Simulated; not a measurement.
# HgS: convergence with the PAW cutoff

The task here is to estimate one member of a computed series from the others.

Method: DFT, PBE, PAW with the program's default frozen-core files, scalar-relativistic.

### The starting structure

Symmetry: F-43m, No. 216, cubic system. The conventional cell has a = 5.858 Å, b = 5.858 Å, c = 5.858 Å, α = 90.00°, β = 90.00°, γ = 90.00°. Around Hg (site symmetry -43m) lie 4 S at 2.54 Å. Around S (site symmetry -43m) lie 4 Hg at 2.54 Å.

Coordinates:

```xyz
2
Lattice="0.0000 2.9290 2.9290 2.9290 0.0000 2.9290 2.9290 2.9290 0.0000" Properties=species:S:1:pos:R:3 pbc="T T T"
Hg    0.0000    0.0000    0.0000
S     4.3935    4.3935    4.3935
```

The geometry is a database entry used as it stands. It may stem from high pressure or temperature, or be incomplete, so it serves as a test cell.

Atoms are numbered in the order of the input: Hg1, S2.

The first run:

File input.yaml:

```yaml
crystal:
  lattice:
    - [0.0, 2.929, 2.929]
    - [2.929, 0.0, 2.929]
    - [2.929, 2.929, 0.0]
  atoms:
    - { symbol: Hg, position: [0.0, 0.0, 0.0] }
    - { symbol: S, position: [0.75, 0.75, 0.75] }
kpoints:
  mp_grid: { grid: [8, 8, 8] }
scf:
  occupations: { method: fermi_dirac, width: 0.01 }
hamiltonian:
  xc: pbe
  pseudopotentials: { kind: paw }
output:
  forces: true
  stress: true
  eigenvalues: true
  efg: { contact_densities: true }
basis:
  ecutwfc: 150
```

Steps of the session up to this table: With PAW files, cutoff 150 eV; With PAW files, cutoff 300 eV; With PAW files, cutoff 350 eV; With PAW files, cutoff 600 eV; With PAW files, cutoff 800 eV.

One of the session's tables, all rows but one given; the rest of the session is left out.

```
cutoff (eV)  pressure (GPa)
        150            5.28
        300               ?
        350            4.04
        600            4.02
        800            4.02
```

**Question.** Estimate the row for cutoff (eV) = 300.

Worked estimate for «pressure (GPa)». A straight line through the neighbours (150, 5.28) and (350, 4.04) gives 5.28 + (4.04 − 5.28) × (300 − 150) / (350 − 150) = 4.35; a parabola fitted to 3 rows on both sides gives 4.25.

As computed: pressure (GPa): 4.19. In «pressure (GPa)» the line misses by +0.16 and the parabola by +0.06.

Energies are those extrapolated to zero smearing.

Caveats from the session: Warnings in the runs' records: gradients without spin orbit, cutoff below recommended.

Cost: 5 timed runs behind this (inputs of 2 atoms) needed 2.1 to 4.3 s of wall time each (median 2.6 s), on one thread (processor not recorded). The program was a development build.
